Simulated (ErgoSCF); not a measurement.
**HF/def2-TZVPPD run of C2H2 (SMILES C#C)**

What is the electronic atomisation energy of C2H2 at HF/def2-TZVPPD? 

The calculation is run with ErgoSCF 3.8.

5 further runs of the same task are left out: 1 that didn't finish, 4 set aside as unsound or not needed.

## Step 1: Starting point

C2H2 has 4 atoms, charge 0, and is taken as a singlet. As SMILES, `C#C`. The coordinates come from a PBE0-D4/def2-TZVP relaxation.

Bond lengths: C1–C2 1.197 Å, C1–H3 1.065 Å, C2–H4 1.065 Å. Angles: C1–C2–H4 180.0°, C2–C1–H3 180.0°.

## Step 2: A single-point energy at HF/def2-TZVPPD

File input.xyz:

```xyz
4

C      0.155500    -0.542100     0.200400
C     -0.155500     0.542100    -0.200400
H      0.432200    -1.506500     0.556900
H     -0.432200     1.506500    -0.556900
```

File job.ego:

```
# single point, C2H2
set_nthreads(1)
basis = "def2-TZVPPD"
tmpdir = "."
spin_polarization = 0
scf.output_mulliken_pop = 1
scf.use_diagonalization = 1
scf.max_number_of_iterations = 120
molecule "input.xyz"
run "HF"
```

The basis set def2-TZVPPD is read from a file made from the Basis Set Exchange's data (not shown).

Command:

```console
$ ergo < job.ego
```

Output:

```text
INMA ERGO version 3.8
INMA  basis := def2-TZVPPD
INMA Basis really set to def2-TZVPPD
INMA  spin_polarization := 0
INMA  output_mulliken_pop := 1
INMA  use_diagonalization := 1
INMA  max_number_of_iterations := 120
INMA running HF
INMA Running HF
INSC SCF_general constructor, number of basis functions: 108
INSC Min internuclear distance:      2.01211 a.u.  =      1.06476 Angstrom
INSC Max internuclear distance:      6.28626 a.u.  =      3.32655 Angstrom
INSC Euclidean norm of overlap matrix =          7.91729830579  (acc 1.49e-08)
INSC Euclidean norm of invCholFactor after truncation =       1395.71061143686
INSC Beginning of SCF cycle 1
INSC nuclearEnergy, energy_2el, energy = 24.845405, 32.982273, -9.130434
INSC Energy   1 =         -9.13043438294
INSC maxabs FDS-SDF is     2.04
INDE E_HOMO =         -1.68689817946
INDE E_LUMO =         -1.54752519082
INSC Beginning of SCF cycle 2
INSC nuclearEnergy, energy_2el, energy = 24.845405, 67.165851, -71.502519
INSC Energy   2 =        -71.50251858271
INSC maxabs FDS-SDF is     1.31
INSC using DIIS to get combined Fock matrix, number of iters used for DIIS:  2
INDE E_HOMO =         -0.22518957788
INDE E_LUMO =          0.05800710060
INSC Beginning of SCF cycle 3
INSC nuclearEnergy, energy_2el, energy = 24.845405, 52.486515, -76.702649
INSC Energy   3 =        -76.70264899049  ( diff     -5.200130407780847 )
INSC maxabs FDS-SDF is    0.327
INSC using DIIS to get combined Fock matrix, number of iters used for DIIS:  3
INDE E_HOMO =         -0.47462950839
INDE E_LUMO =          0.07016426766
INSC Beginning of SCF cycle 4
INSC nuclearEnergy, energy_2el, energy = 24.845405, 50.936117, -76.838927
INSC Energy   4 =        -76.83892725782  ( diff     -0.136278267327043 )
INSC maxabs FDS-SDF is    0.061
INSC using DIIS to get combined Fock matrix, number of iters used for DIIS:  4
INDE E_HOMO =         -0.41499410014
INDE E_LUMO =          0.07256290267
INSC Beginning of SCF cycle 5
INSC nuclearEnergy, energy_2el, energy = 24.845405, 50.270988, -76.852021
INSC Energy   5 =        -76.85202115435  ( diff     -0.013093896534627 )
INSC maxabs FDS-SDF is   0.0111
INSC using DIIS to get combined Fock matrix, number of iters used for DIIS:  5
INDE E_HOMO =         -0.40909372322
INDE E_LUMO =          0.07254063552
INSC Beginning of SCF cycle 6
INSC nuclearEnergy, energy_2el, energy = 24.845405, 50.120943, -76.852410
INSC Energy   6 =        -76.85241022682  ( diff     -0.000389072467954 )
INSC maxabs FDS-SDF is  0.00144
INSC using DIIS to get combined Fock matrix, number of iters used for DIIS:  6
INDE E_HOMO =         -0.41192069008
INDE E_LUMO =          0.07239773820
INSC Beginning of SCF cycle 7
INSC nuclearEnergy, energy_2el, energy = 24.845405, 50.137989, -76.852421
INSC Energy   7 =        -76.85242112077  ( diff     -0.000010893943909 )
INSC maxabs FDS-SDF is 0.000234
INSC using DIIS to get combined Fock matrix, number of iters used for DIIS:  7
INDE E_HOMO =         -0.41204613159
INDE E_LUMO =          0.07240375744
INSC Beginning of SCF cycle 8
INSC nuclearEnergy, energy_2el, energy = 24.845405, 50.139780, -76.852422
INSC Energy   8 =        -76.85242151884  ( diff     -0.000000398074434 )
INSC maxabs FDS-SDF is 2.15e-05
INSC using DIIS to get combined Fock matrix, number of iters used for DIIS:  8
INDE E_HOMO =         -0.41205815731
INDE E_LUMO =          0.07240657339
INSC Beginning of SCF cycle 9
INSC nuclearEnergy, energy_2el, energy = 24.845405, 50.139937, -76.852422
INSC Energy   9 =        -76.85242152465  ( diff     -0.000000005808289 )
INSC maxabs FDS-SDF is 5.89e-06
INSC using DIIS to get combined Fock matrix, number of iters used for DIIS:  9
INDE E_HOMO =         -0.41205085599
INDE E_LUMO =          0.07240723471
INSC Beginning of SCF cycle 10
INSC nuclearEnergy, energy_2el, energy = 24.845405, 50.139869, -76.852422
INSC Energy  10 =        -76.85242152483  ( diff     -0.000000000179654 )
INSC maxabs FDS-SDF is 5.64e-07
INSC using DIIS to get combined Fock matrix, number of iters used for DIIS: 10
INDE E_HOMO =         -0.41205056118
INDE E_LUMO =          0.07240726923
INSC Beginning of SCF cycle 11
INSC nuclearEnergy, energy_2el, energy = 24.845405, 50.139864, -76.852422
INSC Energy  11 =        -76.85242152483  ( diff     -0.000000000001165 )
INSC maxabs FDS-SDF is 5.47e-08
RESC CONVERGED after  11 iterations.
RESC FINAL ENERGY:        -76.85242152483
TISC Main SCF loop took     47.51 usr cpu s       0.03 sys cpu s      47.55 wall s
INSC SCF: dipole_moment_x [atomic units] =      -0.00000000
INSC SCF: dipole_moment_y [atomic units] =       0.00000000
INSC SCF: dipole_moment_z [atomic units] =      -0.00000000
INSC Sum of Mulliken charges (electrons):      14.0000000
INSC Mulliken charge of atom 0 =       0.0146969
INSC Mulliken charge of atom 1 =       0.0146970
INSC Mulliken charge of atom 2 =      -0.0146970
INSC Mulliken charge of atom 3 =      -0.0146970
INSC Sum of Mulliken atomic charges:       0.0000000
```

Wall time 49 s (1 thread of Arm Neoverse V2, shared host).

## Step 3: The C atom at the same level

File input.ego:

```
set_nthreads(1)
molecule_inline Angstrom
C        0.000000       0.000000       0.000000
EOF
charge = 0
basis = "def2-TZVPPD"
scf.use_diagonalization = 1
tmpdir = "."
spin_polarization = 2
scf.max_number_of_iterations = 120
scf.output_mulliken_pop = 1
run "HF"
```

The basis set def2-TZVPPD is read from a file made from the Basis Set Exchange's data (not shown).

Run the same way, it converges to -37.69253 Eh (log not shown).

## Step 4: The H atom, same level

File run.inp:

```
# H
set_nthreads("env")
molecule_inline Angstrom
H  0.000000 0.000000 0.000000
EOF
scf.output_mulliken_pop = 1
spin_polarization = 1
basis = "def2-TZVPPD"
tmpdir = "."
scf.max_number_of_iterations = 120
scf.use_diagonalization = 1
run "HF"
```

The basis set def2-TZVPPD is read from a file made from the Basis Set Exchange's data (not shown).

Run the same way, it converges to -0.49981 Eh (log not shown).

## Step 5: Results

Level: HF/def2-TZVPPD.

| quantity | value |
| --- | --- |
| molecule: total energy | -76.85242 Eh |
| molecule: dipole moment | 0.00 D |
| C atom: total energy | -37.69253 Eh |
| C atom: dipole moment | 0.00 D |
| C atom: ⟨S²⟩ | 2.010 |
| H atom: total energy | -0.49981 Eh |
| H atom: dipole moment | 0.00 D |
| H atom: ⟨S²⟩ | 0.750 |
| electronic atomisation energy | 12.728 eV |

What this shows: Taking the molecule apart into free atoms costs 12.73 eV (1228 kJ/mol), before zero-point energy and without spin-orbit coupling. Hartree–Fock lacks the correlation of the bonding pairs, which as a rule makes this value much too low; in minimal bases other errors can mask that.
